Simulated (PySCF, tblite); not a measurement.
# C4H5BrFO radical: geometry, infrared bands and EPR parameters

Aim: predict the infrared bands and EPR parameters of C4H5BrFO radical (`CC(=O)C[C](F)Br`).

The runs use tblite 0.8.0 and PySCF 2.14.0, with density-fitted response routines of our own; the level of theory stands in each step. All values are computed, except where a source is named. Atoms are numbered from 0 throughout.

**1. The molecule as given**

12 atoms, charge 0, multiplicity 2; geometry from: force field or distance geometry start.

Bonds of the start (Å): C0–C1 1.50, C1–O2 1.22, C1–C3 1.51, C3–C4 1.48, C4–F5 1.35, C4–Br6 1.85, C0–H7 1.08, C0–H8 1.09, C0–H9 1.10, C3–H10 1.09, C3–H11 1.11.

**2. Geometry optimisation with GFN2-xTB**

Job settings and geometry (Å):

```
{"job": {"kind": "relax", "xc": "GFN2-xTB", "basis": "xTB"}, "charge": 0, "multiplicity": 2}
C     -1.561900     0.244100    -0.486300
C     -0.221800     0.843500    -0.194900
O      0.173000     1.867900    -0.734900
C      0.663800     0.102200     0.782800
C      1.372800    -0.979300     0.060800
F      0.759500    -2.158500    -0.186100
Br     3.137600    -0.720300    -0.445900
H     -1.446500    -0.710700    -0.984500
H     -2.124200     0.919500    -1.138000
H     -2.134800     0.119800     0.448900
H      1.344900     0.804500     1.264700
H      0.038900    -0.333300     1.587300
```

On the command line:

```bash
$ OMP_NUM_THREADS=1 python probes_run.py task.json out
```

This one command runs all jobs of the session in turn.

**Question.** This job is followed by: GFN2-xTB harmonic vibrations, gas phase; UKS B3LYP, def2-TZVP-core on Br, pcH-1 on C F H O, non-relativistic, mean-field spin-orbit, GIAO. Predict these results of the whole session: strongest single infrared mode (GFN2-xTB); zero-point energy (GFN2-xTB); g(iso) (B3LYP); ⟨S²⟩; largest a(iso) (averaged by class); potential on the surface of density 0.002 e/bohr³, 1st and 99th percentile.

As calculated:

| quantity | value |
| --- | --- |
| strongest single infrared mode (GFN2-xTB) | 1782 cm⁻¹, 300 km/mol |
| zero-point energy (GFN2-xTB) | 50.5 kcal/mol |
| g(iso) (B3LYP) | 2.01172 |
| ⟨S²⟩ | 0.755 (exact 0.75) |
| largest a(iso) (averaged by class) | 13C on C4, 315.3 MHz |
| potential on the surface of density 0.002 e/bohr³, 1st and 99th percentile | -1.52 V and 1.40 V |

The optimisation took 71 steps and gained 0.223 eV; among the close pairs (by a distance rule), C1–C3 changed most, from 1.513 to 1.547 Å. No mode is imaginary among the 30: a minimum at this level. The strongest single mode, at 1782 cm⁻¹, moves mainly C1 and O2. GFN2-xTB is a fitted tight-binding method: band positions and strengths are rough. Its intensities can rank the bands wrongly. C4 carries the largest spin population, 0.81 e. The isotropic g lies 9.4 ppt above the free-electron value. The hyperfine terms hold no scalar relativity, which the heavier nuclei need.

Wall-clock with 12 atoms in the input: PySCF, 2.7 min, on one thread of Arm Neoverse V2. The hosts were shared with other jobs.
